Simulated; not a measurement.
# KNb3O: what a guessed cell relaxes into, part 2 of 2

Where does this trial cell of KNb3O go when cell and atoms are let free?

DFT PBE, scalar-relativistic, plane waves, PAW.

### Step 5. Final relaxation

The end of the coarse run is made exact in the group found at a tolerance of 0.06 Å and reduced to its primitive cell.

File input.yaml:

```yaml
crystal:
  lattice:
    - [2.6854342833, 0.0, 0.0]
    - [0.0, 3.2774327715, 4.9735630333]
    - [0.0, -3.2774327715, 4.9735630333]
  atoms:
    - { symbol: K, position: [0.5, 0.0445637529, 0.0445637529] }
    - { symbol: Nb, position: [0.5, 0.5534464681, 0.9832901282] }
    - { symbol: Nb, position: [0.5, 0.9832901282, 0.5534464681] }
    - { symbol: Nb, position: [0.0, 0.5164773067, 0.5164773067] }
    - { symbol: O, position: [0.0, 0.295222344, 0.295222344] }
basis:
  ecutwfc: 420
kpoints:
  mp_grid: { grid: [14, 8, 8] }
hamiltonian:
  xc: pbe
scf:
  occupations: { method: gaussian, width: 0.1 }
output:
  forces: true
  stress: true
  eigenvalues: true
  write_density: true
  write_potential: true
  elf: true
  volumetric_format: npy
relax:
  adjacent_minimum: "off"
  f_tol: 0.01
  max_steps: 80
  cell: { stress_tol: 0.05 }
```

Started as:

```console
> dft run input.yaml --threads 1 --pin off --max-ram 2560MiB --backend cpu --events-out ev --progress --plain --runs-dir out
```

The program printed:

```text
Warning: RAYON_NUM_THREADS=1 ignored (pool sized by the plan → 1); use --threads N
[... 10 set-up lines as earlier in the session ...]
Crystal: 5 atoms, lattice volume = 87.548 Å³
Basis set: ecut = 420 eV, 1699 PW (Γ), exchange–correlation on 36×80×80 points (8 copies of the dense FFT grid, shifted against one another)
Bands: 33, of which v1, the nominal top of the filled ones, is band 27 counted from 1 (26 counted from 0)
[... 1 set-up line as earlier in the session ...]
Space group: Amm2 (ITA 38), of the structure as read, at distance tolerance 4.4e-5 Å
k-points: 168 of 896 (time reversal used)
[... 10 set-up lines as earlier in the session ...]
SCF iter   1: F=—  HF=-15759.442392 eV  |F-HF|=—  |Δ(HF+E_count)|=         —  Δρ=1.07e-2  dr2=2.35e-1  ethr=1.77e-3  ⟨swp⟩=5.4  Hψ=23228  notcnv=0
preconditioner: auto → Kerker (q_TF=auto, 2.517 Å⁻¹)  [metal: Δε(μ)=0.004 eV  Ē_g=8.035 eV  σ=0.100 eV  W_gap=0.02  n_scr=18 (ndim 8)  ℏωp=21.0 eV  f_vac=0.000  D(μ)=4.58/eV (n_scr^D=40)]
SCF iter   2: F=—  HF=-15759.423111 eV  |F-HF|=—  |Δ(HF+E_count)|=   1.93e-2  Δρ=5.17e-3  dr2=4.87e-2  ethr=4.36e-4  ⟨swp⟩=1.0  Hψ=6888  notcnv=0
SCF iter   3: F=—  HF=-15759.418629 eV  |F-HF|=—  |Δ(HF+E_count)|=   4.48e-3  Δρ=9.01e-4  dr2=1.00e-3  ethr=9.02e-5  ⟨swp⟩=1.9  Hψ=5854  notcnv=0
SCF iter   4: F=—  HF=-15759.418552 eV  |F-HF|=—  |Δ(HF+E_count)|=   7.73e-5  Δρ=2.43e-4  dr2=1.14e-4  ethr=1.85e-6  ⟨swp⟩=2.0  Hψ=6640  notcnv=0
SCF iter   5: F=—  HF=-15759.418543 eV  |F-HF|=—  |Δ(HF+E_count)|=   9.02e-6  Δρ=6.65e-5  dr2=6.78e-6  ethr=2.11e-7  ⟨swp⟩=2.1  Hψ=6697  notcnv=0
SCF iter   6: F=—  HF=-15759.418313 eV  |F-HF|=—  |Δ(HF+E_count)|=   2.30e-4  Δρ=3.62e-5  dr2=1.01e-6  ethr=1.26e-8  ⟨swp⟩=2.0  Hψ=8669  notcnv=0  defer=2
SCF iter   7: F=-15759.418313 eV  HF=-15759.418313 eV  |F-HF|=3.94e-8  |Δ(HF+E_count)|=   9.92e-8  Δρ=8.30e-6  dr2=8.04e-8  ethr=1.85e-10  ⟨swp⟩=9.2  Hψ=36437  notcnv=0
SCF 1 converged in 7 iterations: F = -15759.418313 eV  dr2 = 8.04e-8
relax step   1: F+E_penalty+E_count = -15759.41831281 eV  Δ(F+E_penalty+E_count) = +0.000e0 eV  max|allowed force component| = 1.609e-1 eV/Å  Δτ_max = 0.0000 Å  P = -0.042 GPa  Ω = 87.548 Å³  (7 SCF iters, dr2 threshold 1.00e-7 eV, accepted)
Crystal: 5 atoms, lattice volume = 85.953 Å³
Basis set: ecut = 420 eV, 1691 PW (Γ), exchange–correlation on 36×80×80 points (8 copies of the dense FFT grid, shifted against one another)
Initial density: handed on by an earlier stage of this run
Initial wavefunctions: those handed on with the density
iter 1 solved again at ethr=3.68e-4 eV; its pass at ethr=3.10e-3 eV (dr2=1.99e-1 eV) is discarded
SCF iter   1: F=—  HF=-15759.427697 eV  |F-HF|=—  |Δ(HF+E_count)|=         —  Δρ=9.47e-3  dr2=2.00e-1  ethr=3.68e-4  ⟨swp⟩=1.0  Hψ=31765  notcnv=0
preconditioner: auto → Kerker (q_TF=auto, 2.525 Å⁻¹)  [metal: Δε(μ)=0.003 eV  Ē_g=8.016 eV  σ=0.100 eV  W_gap=0.02  n_scr=18 (ndim 8)  ℏωp=21.2 eV  f_vac=0.000  D(μ)=4.86/eV (n_scr^D=48)]
SCF iter   2: F=—  HF=-15759.406268 eV  |F-HF|=—  |Δ(HF+E_count)|=   2.14e-2  Δρ=4.38e-3  dr2=4.83e-2  ethr=3.68e-4  ⟨swp⟩=1.0  Hψ=5544  notcnv=0
SCF iter   3: F=—  HF=-15759.398343 eV  |F-HF|=—  |Δ(HF+E_count)|=   7.92e-3  Δρ=9.68e-4  dr2=2.54e-3  ethr=8.94e-5  ⟨swp⟩=2.0  Hψ=6535  notcnv=0
SCF iter   4: F=—  HF=-15759.397872 eV  |F-HF|=—  |Δ(HF+E_count)|=   4.71e-4  Δρ=5.08e-4  dr2=2.55e-4  ethr=4.70e-6  ⟨swp⟩=2.0  Hψ=7217  notcnv=0
SCF iter   5: F=—  HF=-15759.397611 eV  |F-HF|=—  |Δ(HF+E_count)|=   2.61e-4  Δρ=1.29e-4  dr2=3.79e-5  ethr=4.72e-7  ⟨swp⟩=2.0  Hψ=7838  notcnv=0
SCF iter   6: F=—  HF=-15759.397605 eV  |F-HF|=—  |Δ(HF+E_count)|=   6.30e-6  Δρ=3.61e-5  dr2=2.27e-6  ethr=7.01e-8  ⟨swp⟩=2.0  Hψ=7178  notcnv=0
SCF iter   7: F=-15759.397605 eV  HF=-15759.397605 eV  |F-HF|=3.87e-8  |Δ(HF+E_count)|=   3.20e-7  Δρ=9.22e-6  dr2=1.12e-7  ethr=9.26e-10  ⟨swp⟩=10.1  Hψ=38524  notcnv=0
the search or the solves at the SCF's close seem to have found levels that the self-consistency loop had missed (the run counts 1). By its estimate they hold under 1e-12 electrons; where the run keeps them, the occupations were computed again with them
SCF 2 converged in 7 iterations: F = -15759.397605 eV  dr2 = 1.12e-7
relax step   2: F+E_penalty+E_count = -15759.39760482 eV  Δ(F+E_penalty+E_count) = +2.071e-2 eV  max|allowed force component| = 4.920e-1 eV/Å  Δτ_max = 0.0319 Å  P = +2.157 GPa  Ω = 85.953 Å³  energy of the carried Pulay correction = +1.514e-3 eV  (7 SCF iters, dr2 threshold 5.00e-7 eV, rejected (line search))
Crystal: 5 atoms, lattice volume = 87.414 Å³
Basis set: ecut = 420 eV, 1715 PW (Γ), exchange–correlation on 36×80×80 points (8 copies of the dense FFT grid, shifted against one another)
iter 1 solved again at ethr=1.35e-4 eV; its pass at ethr=3.10e-3 eV (dr2=7.31e-2 eV) is discarded
SCF iter   1: F=—  HF=-15759.441221 eV  |F-HF|=—  |Δ(HF+E_count)|=         —  Δρ=5.69e-3  dr2=7.12e-2  ethr=1.35e-4  ⟨swp⟩=1.0  Hψ=28457  notcnv=0
preconditioner: auto → Kerker (q_TF=auto, 2.518 Å⁻¹)  [metal: Δε(μ)=0.002 eV  Ē_g=8.061 eV  σ=0.100 eV  W_gap=0.01  n_scr=18 (ndim 8)  ℏωp=21.0 eV  f_vac=0.000  D(μ)=4.70/eV (n_scr^D=40)]
SCF iter   2: F=—  HF=-15759.433057 eV  |F-HF|=—  |Δ(HF+E_count)|=   8.16e-3  Δρ=2.66e-3  dr2=1.88e-2  ethr=1.32e-4  ⟨swp⟩=1.0  Hψ=5544  notcnv=0
SCF iter   3: F=—  HF=-15759.429666 eV  |F-HF|=—  |Δ(HF+E_count)|=   3.39e-3  Δρ=7.38e-4  dr2=1.64e-3  ethr=3.48e-5  ⟨swp⟩=2.0  Hψ=6587  notcnv=0
SCF iter   4: F=—  HF=-15759.429337 eV  |F-HF|=—  |Δ(HF+E_count)|=   3.30e-4  Δρ=3.78e-4  dr2=1.84e-4  ethr=3.04e-6  ⟨swp⟩=2.0  Hψ=7205  notcnv=0
SCF iter   5: F=—  HF=-15759.429287 eV  |F-HF|=—  |Δ(HF+E_count)|=   4.97e-5  Δρ=1.01e-4  dr2=1.88e-5  ethr=3.41e-7  ⟨swp⟩=2.0  Hψ=7901  notcnv=0
SCF iter   6: F=—  HF=-15759.429072 eV  |F-HF|=—  |Δ(HF+E_count)|=   2.15e-4  Δρ=2.58e-5  dr2=9.62e-7  ethr=3.49e-8  ⟨swp⟩=2.0  Hψ=8211  notcnv=0
SCF iter   7: F=—  HF=-15759.429073 eV  |F-HF|=—  |Δ(HF+E_count)|=   8.56e-7  Δρ=5.91e-6  dr2=3.48e-8  ethr=1.78e-9  ⟨swp⟩=2.0  Hψ=7663  notcnv=0
SCF iter   8: F=—  HF=-15759.429073 eV  |F-HF|=—  |Δ(HF+E_count)|=  4.75e-10  Δρ=1.35e-6  dr2=1.92e-9  ethr=6.44e-11  ⟨swp⟩=2.1  Hψ=7808  notcnv=0
SCF iter   9: F=—  HF=-15759.429073 eV  |F-HF|=—  |Δ(HF+E_count)|=  5.64e-11  Δρ=3.03e-7  dr2=1.06e-10  ethr=3.56e-12  ⟨swp⟩=2.0  Hψ=7669  notcnv=0
SCF iter  10: F=-15759.429073 eV  HF=-15759.429073 eV  |F-HF|=3.64e-12  |Δ(HF+E_count)|=  9.09e-12  Δρ=8.21e-8  dr2=7.32e-12  ethr=1.00e-12  ⟨swp⟩=5.6  Hψ=23061  notcnv=0
SCF 3 converged in 10 iterations: F = -15759.429073 eV  dr2 = 7.32e-12
relax step   3: F+E_penalty+E_count = -15759.42907297 eV  Δ(F+E_penalty+E_count) = -1.076e-2 eV  max|allowed force component| = 6.580e-2 eV/Å  Δτ_max = 0.0139 Å  P = +0.139 GPa  Ω = 87.414 Å³  energy of the carried Pulay correction = +1.263e-4 eV  (10 SCF iters, accepted)
[... 10 lines left out ...]
relax step   4: F+E_penalty+E_count = -15759.42936308 eV  Δ(F+E_penalty+E_count) = -2.901e-4 eV  max|allowed force component| = 6.925e-2 eV/Å  Δτ_max = 0.0170 Å  P = +0.251 GPa  Ω = 87.403 Å³  energy of the carried Pulay correction = +1.368e-4 eV  (6 SCF iters, dr2 threshold 5.00e-7 eV, accepted)
[... 11 lines left out ...]
relax step   5: F+E_penalty+E_count = -15759.43000122 eV  Δ(F+E_penalty+E_count) = -6.381e-4 eV  max|allowed force component| = 1.376e-2 eV/Å  Δτ_max = 0.0069 Å  P = -0.019 GPa  Ω = 87.560 Å³  energy of the carried Pulay correction = -1.116e-5 eV  (6 SCF iters, dr2 threshold 5.00e-7 eV, accepted)
[... 10 lines left out ...]
relax step   6: F+E_penalty+E_count = -15759.43005814 eV  Δ(F+E_penalty+E_count) = -5.692e-5 eV  max|allowed force component| = 3.404e-3 eV/Å  Δτ_max = 0.0016 Å  P = +0.026 GPa  Ω = 87.524 Å³  energy of the carried Pulay correction = +2.263e-5 eV  (6 SCF iters, dr2 threshold 1.18e-8 eV, accepted)
[... 11 lines left out ...]
relax step   7: F+E_penalty+E_count = -15759.43018654 eV  Δ(F+E_penalty+E_count) = -1.284e-4 eV  max|allowed force component| = 3.474e-3 eV/Å  Δτ_max = 0.0000 Å  P = +0.028 GPa  Ω = 87.524 Å³  stress off target by 6.12e-2 GPa  SCF on the basis re-selected at this cell (its energy is not comparable with the rows above)  (6 SCF iters)
[... 12 lines left out ...]
relax step   8: F+E_penalty+E_count = -15759.43017569 eV  Δ(F+E_penalty+E_count) = +1.085e-5 eV  max|allowed force component| = 5.156e-4 eV/Å  Δτ_max = 0.0005 Å  P = +0.005 GPa  Ω = 87.541 Å³  energy of the carried Pulay correction = -1.673e-5 eV  (6 SCF iters, dr2 threshold 9.36e-9 eV, accepted)
iter 1 solved again at ethr=4.16e-8 eV; its pass at ethr=3.10e-3 eV (dr2=2.25e-5 eV) is discarded
SCF iter   1: F=—  HF=-15759.430320 eV  |F-HF|=—  |Δ(HF+E_count)|=         —  Δρ=4.85e-6  dr2=7.65e-9  ethr=4.16e-8  ⟨swp⟩=3.1  Hψ=37316  notcnv=0
preconditioner: auto → Kerker (q_TF=auto, 2.517 Å⁻¹)  [metal: Δε(μ)=0.003 eV  Ē_g=8.022 eV  σ=0.100 eV  W_gap=0.02  n_scr=18 (ndim 8)  ℏωp=21.0 eV  f_vac=0.000  D(μ)=4.71/eV (n_scr^D=40)]
SCF iter   2: F=—  HF=-15759.430190 eV  |F-HF|=—  |Δ(HF+E_count)|=   1.30e-4  Δρ=2.05e-6  dr2=1.33e-9  ethr=1.42e-11  ⟨swp⟩=3.1  Hψ=11953  notcnv=0
SCF iter   3: F=—  HF=-15759.430190 eV  |F-HF|=—  |Δ(HF+E_count)|=   2.52e-9  Δρ=1.44e-6  dr2=7.10e-10  ethr=2.46e-12  ⟨swp⟩=2.0  Hψ=5752  notcnv=0
SCF iter   4: F=—  HF=-15759.430190 eV  |F-HF|=—  |Δ(HF+E_count)|=   2.44e-9  Δρ=1.99e-7  dr2=5.44e-11  ethr=1.31e-12  ⟨swp⟩=2.0  Hψ=7779  notcnv=0
iter 5 did not close the SCF: its close was put off for the readings that it lacked (scf_convergence_deferred on its scf_iter line)
SCF iter   5: F=-15759.430190 eV  HF=-15759.430190 eV  |F-HF|=1.82e-12  |Δ(HF+E_count)|=  2.00e-11  Δρ=6.11e-8  dr2=4.62e-12  ethr=1.00e-12  ⟨swp⟩=1.6  Hψ=5649  notcnv=0
iter 6 did not close the SCF: its close was put off for the readings that it lacked (scf_convergence_deferred on its scf_iter line)
SCF iter   6: F=-15759.430190 eV  HF=-15759.430190 eV  |F-HF|=0.00e0  |Δ(HF+E_count)|=  5.46e-12  Δρ=2.90e-8  dr2=7.80e-13  ethr=1.00e-12  ⟨swp⟩=1.0  Hψ=5544  notcnv=0
iter 7 did not close the SCF: its close was put off for the readings that it lacked (scf_convergence_deferred on its scf_iter line)
SCF iter   7: F=-15759.430190 eV  HF=-15759.430190 eV  |F-HF|=3.64e-12  |Δ(HF+E_count)|=  1.82e-12  Δρ=1.06e-8  dr2=8.16e-14  ethr=1.00e-12  ⟨swp⟩=1.0  Hψ=5544  notcnv=0
iter 8 did not close the SCF: its close was put off for the readings that it lacked (scf_convergence_deferred on its scf_iter line)
SCF iter   8: F=-15759.430190 eV  HF=-15759.430190 eV  |F-HF|=1.82e-12  |Δ(HF+E_count)|=    0.00e0  Δρ=8.16e-9  dr2=2.51e-14  ethr=1.00e-12  ⟨swp⟩=1.0  Hψ=5544  notcnv=0
SCF iter   9: F=-15759.430190 eV  HF=-15759.430190 eV  |F-HF|=3.64e-12  |Δ(HF+E_count)|=  3.64e-12  Δρ=5.91e-9  dr2=1.20e-14  ethr=1.00e-12  ⟨swp⟩=2.0  Hψ=14054  notcnv=0
SCF 9 converged in 9 iterations: F = -15759.430190 eV  dr2 = 1.20e-14
relax step   9: F+E_penalty+E_count = -15759.43018968 eV  Δ(F+E_penalty+E_count) = -1.399e-5 eV  max|allowed force component| = 5.267e-4 eV/Å  Δτ_max = 0.0000 Å  P = +0.006 GPa  Ω = 87.541 Å³  stress off target by 1.08e-2 GPa  SCF on the basis re-selected at this cell (its energy is not comparable with the rows above)  (9 SCF iters)
basis re-selected at this cell: Δ(F+E_penalty+E_count) = -1.399e-5 eV, ΔP = +0.000 GPa vs the last step (what re-selecting the basis moved, of the pressure what is left beyond the Pulay correction that the steps carried, after the strain that the cell walked since its last selection, with what the two solves' SCF thresholds leave and, on support functions, any second-order correction that the steps lacked; it is no measure of the basis error at this ecutwfc). This SCF's stress stands 1.08e-2 GPa from its target on what of the cell is left free (relax.cell.stress_tol is 5.00e-2 GPa) and its largest allowed force component is 5.27e-4 eV/Å (relax.f_tol is 1.00e-2 eV/Å): within both
SCF converged after 9 iterations
Free energy (F): -15759.430190 eV
Harris-Foulkes:  -15759.430190 eV  (|F-HF|=3.64e-12)
Internal energy: -15759.406651 eV  (E = F + TS)
E sigma→0 (E₀):  -15759.418420 eV
Entropy (-TS):   -0.023539 eV (-4.708 meV/atom)
Fermi energy:    14.274806 eV
--- Per-component energies (eV) ---
  E_band       = -361.449255
  E_kinetic    = 1612.081318
  E_local      = -3284.455635  (includes V_loc(G=0)·N_el)
  E_nonlocal   = 423.568099
  E_hartree    = 1085.509577
  E_xc         = -733.879122
  E_vxc        = -895.846103  (∫ρ·V_xc dr)
  E_paw        = -10160.633590  (= ΣΔE_a)
  E_vpaw       = -387.818531  (= ΣTr[D̂ρ^β])
  E_aug_tail   = 0.002441  (compensation charges beyond the density's cutoff)
  E_ewald      = -4701.599740
  E_smearing   = -0.023539  (= −TS)
  E_closure    = -0.000000  (closes the sum)
  Σ components = -15759.430190   (vs F -15759.430190, Δ=0.00e0)
--- Forces (eV/Å), atoms counted from 1 ---
  atom   1  K      0.00000000     0.00000000    -0.00052651
  atom   2  Nb     0.00000000     0.00011931     0.00020079
  atom   3  Nb     0.00000000    -0.00011931     0.00020079
  atom   4  Nb     0.00000000     0.00000000     0.00027433
  atom   5  O      0.00000000     0.00000000    -0.00014851
  max |Σ_I F_I| component: 8.92e-7 eV/Å
--- Stress (GPa, compression-positive) ---
        0.010799      -0.000000      -0.000000
       -0.000000       0.003240      -0.000000
       -0.000000      -0.000000       0.002809
  P = ⅓ Tr σ = 0.0056 GPa (0.056 kbar)
--- Band table (eV; the first three rows and the last of 168) ---
  k-point 0: bands = ["-40.7923", "-40.7084", "-40.6367", "-17.3741", "-17.0530", "-16.9123", "-16.8418", "-16.6697", "-16.5650", "-16.5238", "-16.0535", "-15.9869", "-15.8757", "-5.5259", "-0.4803", "-0.3701", "1.1665", "7.7815", "8.0562", "9.9945", "10.3453", "11.2363", "12.3372", "12.4183", "12.5280", "12.8062", "13.5614", "14.7258", "15.6793", "15.7743", "16.6970", "16.8731", "17.4404"]
  k-point 1: bands = ["-40.7914", "-40.7090", "-40.6370", "-17.3581", "-17.0564", "-16.9325", "-16.8251", "-16.6656", "-16.5760", "-16.5276", "-16.0523", "-15.9877", "-15.8762", "-5.5196", "-0.4879", "-0.3763", "1.1663", "7.7442", "8.0713", "10.1215", "10.3528", "11.2677", "12.3530", "12.4329", "12.5658", "12.7839", "13.4790", "14.7531", "15.3450", "15.9386", "16.7010", "16.9003", "17.2518"]
  k-point 2: bands = ["-40.7892", "-40.7105", "-40.6378", "-17.3152", "-17.0735", "-16.9485", "-16.8169", "-16.6531", "-16.6058", "-16.5322", "-16.0491", "-15.9897", "-15.8775", "-5.5045", "-0.5071", "-0.3904", "1.1659", "7.6535", "8.1217", "10.3708", "10.4457", "11.3556", "12.3109", "12.4717", "12.6394", "12.8258", "13.3017", "14.4951", "15.1809", "15.9632", "16.6564", "16.9695", "17.0693"]
  k-point 167: bands = ["-40.5971", "-40.5239", "-40.4604", "-17.5185", "-17.3900", "-17.3233", "-17.0818", "-16.7086", "-16.6238", "-16.6036", "-16.5287", "-16.4298", "-16.1842", "-5.0649", "-1.6930", "-0.0940", "0.1018", "7.1368", "7.9001", "8.6894", "11.9047", "12.0116", "12.0541", "12.2220", "12.3953", "14.7932", "15.2339", "16.0294", "16.2789", "16.3210", "16.8742", "16.8986", "17.0046"]
--- Relaxed structure (7 steps of the walk, 6 accepted, 2 SCFs on fresh bases) ---
  F+E_penalty+E_count = -15759.43018968 eV   max|allowed force component| = 5.267e-4 eV/Å   (the final SCF, on the basis selected at the relaxed cell)
  cell:  # Å, volume = 87.5411 Å³
    - [2.7111265848435346, 0.0, 0.0]
    - [0.0, 3.250768957032923, 4.96645304747208]
    - [0.0, -3.250768957032923, 4.96645304747208]
  atoms:
    - { symbol: K, position: [0.5, 0.04450498147130327, 0.04450498147130327] }
    - { symbol: Nb, position: [0.5, 0.5543193279254778, 0.9800911452893762] }
    - { symbol: Nb, position: [0.5, 0.9800911452893762, 0.5543193279254778] }
    - { symbol: Nb, position: [0.0, 0.5165771523416911, 0.5165771523416911] }
    - { symbol: O, position: [0.0, 0.29750739287215133, 0.29750739287215133] }
```

Run time: 3.5 min. Hardware: 1 thread of Intel Xeon 6975P-C (Granite Rapids), shared host; peak memory 0.68 GiB.

Relaxation path:

```csv
step,energy from step 1 (eV/cell),largest force component (eV/Å),pressure (GPa),volume (Å³)
1,0.0000,0.1609,-0.04,87.55
2,0.0207,0.4920,2.16,85.95
3,-0.0108,0.0658,0.14,87.41
4,-0.0110,0.0692,0.25,87.40
5,-0.0117,0.0138,-0.02,87.56
6,-0.0117,0.0034,0.03,87.52
7,-0.0119,0.0035,0.03,87.52
8,-0.0119,0.0005,0.01,87.54
9,-0.0119,0.0005,0.01,87.54
```

Step 1 is the start. Steps 7, 9 each repeat the geometry before them on a plane-wave basis chosen anew, so the energy can jump there without any move. Step 2 was tried and not accepted.

Lengths and angles in the start's conventional setting:

|  | before | after | change |
| --- | --- | --- | --- |
| a (Å) | 2.685 | 2.711 | +1.0 % |
| b (Å) | 6.555 | 6.502 | -0.8 % |
| c (Å) | 9.947 | 9.933 | -0.1 % |
| volume (Å³/atom) | 17.51 | 17.51 | 0.0 % |
| shortest distance (Å) | 2.201 | 2.176 | -1.1 % |
| space group (0.01 Å) | Amm2 | Amm2 | same |

The run keeps the 4 symmetry operations of the start, so it could not have lowered the symmetry.

Axes a, b and c in the maps are those of this run's conventional cell (a, b, c = 2.711, 6.502, 9.933 Å).

Density in a lattice plane of the grid's cell (edges 2.71 and 9.93 Å, at 0.000 of the third edge), which holds K and Nb and O.

Values in e/Å³, 12 rows by 6 columns:
```
0.08 0.09 0.14 0.18 0.14 0.09
0.16 0.18 0.24 0.28 0.24 0.18
0.20 0.21 0.27 0.32 0.27 0.21
0.20 0.21 0.22 0.23 0.22 0.21
2.80 1.55 0.44 0.28 0.44 1.55
4.73 4.45 1.12 0.39 1.12 4.45
0.74 0.44 0.19 0.14 0.19 0.44
5.02 2.25 0.38 0.13 0.38 2.25
3.48 1.59 0.33 0.13 0.33 1.59
0.11 0.11 0.15 0.20 0.15 0.11
0.11 0.53 2.51 3.80 2.51 0.53
0.10 0.46 2.23 3.56 2.23 0.46
```
Columns run along the first of these edges and rows up along the second, over one cell in 6 and 12 even steps from the bottom left corner. Atoms in the plane (fractional): K at (0.50, 0.04), Nb at (0.00, 0.52), O at (0.00, 0.30).

ELF in the same plane.

Ten even steps from '0' (0.02) to '9' (0.87):
```
014641
432123
666666
754445
753235
765456
235653
632423
684348
285358
862326
211111
994049
286068
895059
640004
003530
059995
089698
069996
```
Columns run along the first of these edges and rows up along the second, over one cell in 6 and 20 even steps from the bottom left corner. Atoms in the plane (fractional): K at (0.50, 0.04), Nb at (0.00, 0.52), O at (0.00, 0.30).

Both are smooth fields of the valence electrons: close to the nuclei they are not physical.

The highest ELF values outside the cores: 0.84 in the shell around O, 0.6 Å from O; 0.66 between the atoms, 2.0 Å from Nb.

### Step 6. Variant: accuracy medium, ecutwfc left out

File input.yaml:

```yaml
crystal:
  lattice:
    - [2.7111265848, 0.0, 0.0]
    - [0.0, 3.250768957, 4.9664530475]
    - [0.0, -3.250768957, 4.9664530475]
  atoms:
    - { symbol: K, position: [0.5, 0.0445049815, 0.0445049815] }
    - { symbol: Nb, position: [0.5, 0.5543193279, 0.9800911453] }
    - { symbol: Nb, position: [0.5, 0.9800911453, 0.5543193279] }
    - { symbol: Nb, position: [0.0, 0.5165771523, 0.5165771523] }
    - { symbol: O, position: [0.0, 0.2975073929, 0.2975073929] }
kpoints:
  mp_grid: { grid: [14, 8, 8] }
hamiltonian:
  xc: pbe
scf:
  occupations: { method: gaussian, width: 0.1 }
output:
  forces: true
  eigenvalues: true
  stress: true
accuracy: medium
```

Started as:

```console
> dft run input.yaml --threads 1 --pin off --max-ram 2560MiB --backend cpu --events-out ev --progress --plain --runs-dir out
```

The program printed (excerpt; [...] marks lines left out):

```text
Warning: RAYON_NUM_THREADS=1 ignored (pool sized by the plan → 1); use --threads N
[...]
[... 5 set-up lines as earlier in the session ...]
[...]
Crystal: 5 atoms, lattice volume = 87.541 Å³
[...]
  atom   2  Nb     0.00000000     0.00008991     0.00025007
  atom   3  Nb     0.00000000    -0.00008991     0.00025007
  atom   4  Nb     0.00000000     0.00000000     0.00019220
  atom   5  O      0.00000000     0.00000000    -0.00030674
[...]
--- Stress (GPa, compression-positive) ---
        0.010648      -0.000000      -0.000000
       -0.000000       0.003089      -0.000000
       -0.000000      -0.000000       0.002873
  P = ⅓ Tr σ = 0.0055 GPa (0.055 kbar)
--- Band table (eV; the first three rows and the last of 168) ---
[...]
```

Run time: 18 s. Hardware: 1 thread of Intel Xeon 6975P-C (Granite Rapids), shared host; peak memory 0.63 GiB.

| run | ending | energy change | pressure (GPa) | gap (eV) | force (eV/Å) | cycles | time |
| --- | --- | --- | --- | --- | --- | --- | --- |
| step 5 | converged | 0 | 0.0 | 0.00 | 0.00 | - | 3.5 min |
| variant | converged | 0.0 meV/atom | 0.0 | 0.00 | 0.00 | 7 | 18 s |

The changed input (accuracy level) leaves the energy the same to the digits printed.

### Step 7. What came out

This closing draws on all 2 parts. Changes of volume or cell count from the first structure of part 1.

| quantity | value |
| --- | --- |
| symmetry at the end (tolerance 0.05 Å) | space group Amm2 (No. 38) |
| conventional cell | a = 2.711 Å, b = 6.502 Å, c = 9.933 Å, α = 90.00°, β = 90.00°, γ = 90.00° |
| volume | 17.51 Å³/atom |
| energy over the elements (uncorrected; H, N, O, F and Cl as molecules) | +0.04 eV/atom |
| gap on the mesh | none (metal) |

**Reading.** The space group Amm2 (No. 38) is kept, and the volume per atom shrinks by 2.4 % from the first guess. The formation energy of this structure is too near zero to say whether it is bound against the elements. No finished test with a distortion of lower symmetry is shown, so the end may be a saddle point. Other magnetic orders were not searched.
